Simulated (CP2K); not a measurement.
# CH4AlBr (SMILES [CH3][AlH][Br]), run twice

Aim: energy and gradient of CH4AlBr at AM1.

The calculation is run with CP2K 2026.2.

## Step 1: The molecule

CH4AlBr: 7 atoms, total charge 0, spin state singlet. As SMILES, `[CH3][AlH][Br]`. The shape comes from GFN2-xTB, which is rough for such elements, and wasn't checked as a minimum.

Bond lengths: C1–Al2 1.979 Å, Al2–Br3 2.257 Å, C1–H4 1.096 Å, C1–H5 1.099 Å, C1–H6 1.096 Å, Al2–H7 1.533 Å. Angles: C1–Al2–Br3 124.3°, C1–Al2–H7 124.0°, Br3–Al2–H7 111.7°, Al2–C1–H4 112.5°, Al2–C1–H5 111.7°, Al2–C1–H6 112.7°, H4–C1–H5 106.8°, H4–C1–H6 105.8°, H5–C1–H6 106.8°.

## Step 2: Try one

File calc.inp:

```
&GLOBAL
 PROJECT calc
 RUN_TYPE ENERGY_FORCE
 PRINT_LEVEL MEDIUM
&END GLOBAL

&FORCE_EVAL
 METHOD QS
 &DFT
  &QS
   METHOD AM1
   EPS_DEFAULT 1.0E-10
   &SE
    &COULOMB
     CUTOFF [angstrom] 50
     RC_RANGE [angstrom] 0
    &END COULOMB
    &EXCHANGE
     CUTOFF [angstrom] 50
     RC_RANGE [angstrom] 0
    &END EXCHANGE
   &END SE
  &END QS
  &POISSON
   PERIODIC NONE
   POISSON_SOLVER ANALYTIC
  &END POISSON
  &SCF
   SCF_GUESS ATOMIC
   EPS_SCF 1.0E-07
   MAX_SCF 150
   ADDED_MOS 4
   &DIAGONALIZATION
    ALGORITHM STANDARD
   &END DIAGONALIZATION
   &MIXING
    METHOD DIRECT_P_MIXING
    ALPHA 0.4
   &END MIXING
  &END SCF
  &PRINT
   &MOMENTS
    PERIODIC F
    REFERENCE COM
    MAX_MOMENT 1
   &END MOMENTS
   &MO ON
    ENERGIES T
    OCCUPATION_NUMBERS T
    NDIGITS 6
    &EACH
     QS_SCF 0
    &END EACH
    ADD_LAST NUMERIC
   &END MO
   &HIRSHFELD OFF
   &END HIRSHFELD
  &END PRINT
 &END DFT
 &SUBSYS
  &CELL
   ABC [Ang] 19.8 19.6 19.2
   PERIODIC NONE
  &END CELL
  &COORD
   UNIT bohr
   C     -1.4490042     0.9945062    -0.5689776
   Al     1.6579323    -0.8761337     0.3467647
   Br     1.9019149    -3.7320012     3.5042514
   H     -1.2139223     3.0465787    -0.4167413
   H     -3.0452936     0.4810298     0.6557161
   H     -2.0523560     0.6377070    -2.5172286
   H      4.2007478    -0.5516866    -1.0037847
  &END COORD
  &TOPOLOGY
   &CENTER_COORDINATES
   &END CENTER_COORDINATES
  &END TOPOLOGY
 &END SUBSYS
 &PRINT
  &FORCES ON
  &END FORCES
 &END PRINT
&END FORCE_EVAL
```

Command:

```console
$ OMP_NUM_THREADS=1 cp2k.psmp -i calc.inp -o calc.out
```

The log of the run:

```text
*******************************************************************************
 *   ___                                                                       *
 *  /   \                                                                      *
 * [ABORT]                                                                     *
 *  \___/                            Unknown unit: Ang                         *
 *    |                                                                        *
 *  O/|                                                                        *
 * /| |                                                                        *
 * / \                                                   common/cp_units.F:384 *
 *******************************************************************************

 ===== Routine Calling Stack =====

            6 val_create_parsing
            5 section_vals_parse
            4 section_vals_parse
            3 section_vals_parse
            2 section_vals_parse
            1 read_input

Program received signal SIGABRT: Process abort signal.

Backtrace for this error:
#0  0x4ae83879f957 in ???
#1  0x4ae859054cac in __pthread_kill_implementation
#2  0x4ae858ffbfb7 in raise
#3  0x4ae858fe5d37 in abort
#4  0x4ae838e72d83 in ???
#5  0x4ae838e74297 in ???
#6  0x4ae838e74497 in ???
#7  0x4ae838ea9b03 in ???
#8  0x4ae838fe09a7 in ???
#9  0x4ae838fe1aab in ???
#10  0x4ae838fe367b in ???
#11  0x4ae838fe38f7 in ???
#12  0x4ae838fe38f7 in ???
#13  0x4ae838fe38f7 in ???
#14  0x4ae8388b9807 in ???
#15  0x4ae839124e8b in ???
#16  0x4ae839129d0b in ???
#17  0x4ae838840db3 in ???
#18  0x4ae83883ef13 in ???
#19  0x4ae858fe6573 in __libc_start_call_main
#20  0x4ae858fe6657 in __libc_start_main_impl
#21  0x4ae83883f06f in ???
#22  0xffffffffffffffff in ???
```

Wall time 0.34 s (1 thread of Arm Neoverse N1, shared host); peak memory 0.13 GiB.

## Step 3: Diagnosis

The program refused the input.

The log says `\___/                            Unknown unit: Ang`. Cause: the input holds a word that the program doesn't know. 

## Step 4: Try two

File run.inp:

```
&GLOBAL
   PROJECT run
   RUN_TYPE ENERGY_FORCE
   PRINT_LEVEL MEDIUM
&END GLOBAL

&FORCE_EVAL
   METHOD QS
   &DFT
      &QS
         METHOD AM1
         EPS_DEFAULT 1.0E-10
         &SE
            &COULOMB
               CUTOFF [angstrom] 50
               RC_RANGE [angstrom] 0
            &END COULOMB
            &EXCHANGE
               CUTOFF [angstrom] 50
               RC_RANGE [angstrom] 0
            &END EXCHANGE
         &END SE
      &END QS
      # no periodic images
      &POISSON
         PERIODIC NONE
         POISSON_SOLVER ANALYTIC
      &END POISSON
      &SCF
         SCF_GUESS ATOMIC
         EPS_SCF 1.0E-08
         MAX_SCF 150
         ADDED_MOS 4
         MAX_DIIS 8
         EPS_DIIS 0.5
         &DIAGONALIZATION
            ALGORITHM STANDARD
         &END DIAGONALIZATION
         &MIXING
            METHOD DIRECT_P_MIXING
            ALPHA 0.4
         &END MIXING
      &END SCF
      &PRINT
         &MOMENTS
            PERIODIC F
            REFERENCE COM
            MAX_MOMENT 1
         &END MOMENTS
         &MO ON
            ENERGIES T
            OCCUPATION_NUMBERS T
            NDIGITS 6
            &EACH
               QS_SCF 0
            &END EACH
            ADD_LAST NUMERIC
         &END MO
         &HIRSHFELD OFF
         &END HIRSHFELD
      &END PRINT
   &END DFT
   &SUBSYS
      &CELL
         ABC 19.8 19.6 19.2
         PERIODIC NONE
      &END CELL
      &COORD
         UNIT bohr
         C     -1.4490042     0.9945062    -0.5689776
         Al     1.6579323    -0.8761337     0.3467647
         Br     1.9019149    -3.7320012     3.5042514
         H     -1.2139223     3.0465787    -0.4167413
         H     -3.0452936     0.4810298     0.6557161
         H     -2.0523560     0.6377070    -2.5172286
         H      4.2007478    -0.5516866    -1.0037847
      &END COORD
      &TOPOLOGY
         &CENTER_COORDINATES
         &END CENTER_COORDINATES
      &END TOPOLOGY
   &END SUBSYS
   # extra output
   &PRINT
      &FORCES ON
      &END FORCES
   &END PRINT
&END FORCE_EVAL
```

Command:

```console
$ OMP_NUM_THREADS=1 cp2k.psmp -i run.inp -o run.out
```

The log of the run:

```text
CP2K| version string:                                       CP2K version 2026.2
[...]
 GLOBAL| Method name                                                        CP2K
[...]
 GLOBAL| Run type                                                   ENERGY_FORCE
[...]
                             - Atoms:                                          7
[...]
                             - Spherical basis functions:                     16
[...]
 Number of electrons:                                                         18
[...]
     1 P_Mix/Diag. 0.40E+00    0.0     0.83760688       -18.1835221434 -1.82E+01
[...]
    30 DIIS/Diag.  0.21E-07    0.0     9.1028E-09       -21.5869665661 -1.07E-14
  *** SCF run converged in    30 steps ***
  Core-core repulsion energy [eV]:                            629.17677254434841
  Core Hamiltonian energy [eV]:                              -936.42472494796914
  Two-electron integral energy [eV]:                         -560.32656225149276
  Electronic energy [eV]:                                   -1216.58800607371541
  Total energy [eV]:                                         -587.41123352936722
  Atomic reference energy [eV]:                               586.19101113500130
  Heat of formation [kcal/mol]:                               -28.13899912027531
[...]
 SE_DIPOLE| Moment [Debye]          0.60277392      -1.29792881       1.24751991
 SE_DIPOLE| Derivative [a.u.]       0.00000000       0.00000000       0.00000000
 ENERGY| Total FORCE_EVAL ( QS ) energy [hartree]            -21.586966566121063
 FORCES| Atomic forces [hartree/bohr]
 FORCES|   Atom     x               y               z               |f|
 FORCES|      1  3.09199251E-02 -2.37270811E-02  1.52421021E-02   4.18489883E-02
 FORCES|      2 -1.62348329E-02  2.86014050E-02 -2.60535440E-02   4.19570890E-02
 FORCES|      3 -3.55179536E-03  6.52498253E-04  6.02262327E-04   3.66110969E-03
 FORCES|      4  1.04341917E-02  9.96203781E-03  3.97814897E-03   1.49646324E-02
 FORCES|      5 -2.97549693E-03 -6.39863846E-03  8.54800638E-03   1.10844291E-02
 FORCES|      6  4.17127484E-03 -8.24503557E-03 -1.20116284E-02   1.51545162E-02
 FORCES|      7 -2.27632665E-02 -8.45185924E-04  9.69465255E-03   2.47561493E-02
 FORCES| Sum    -1.52655666E-16  1.50920942E-16 -2.98372438E-16
 FORCES| Total atomic force                                       3.67569034E-16
[...]
```

It took 0.46 s on 1 thread of Arm Neoverse N1, shared host; peak memory 0.13 GiB.

## Step 5: What came out

At AM1:

| quantity | value |
| --- | --- |
| total energy | -21.58697 Eh |
| dipole moment | 1.90 D |
| HOMO energy | -10.43 eV |
| LUMO energy | -1.43 eV |
| HOMO–LUMO gap | 9.00 eV |
| heat of formation at this unrelaxed shape | -28.1 kcal/mol |
| largest force on an atom | 2.158 eV/Å |

What this shows: Mulliken charges run from -0.34 on C1 to +0.31 on Al2. The largest force is 2.16 eV/Å: the shape isn't a stationary point for this species at this level.
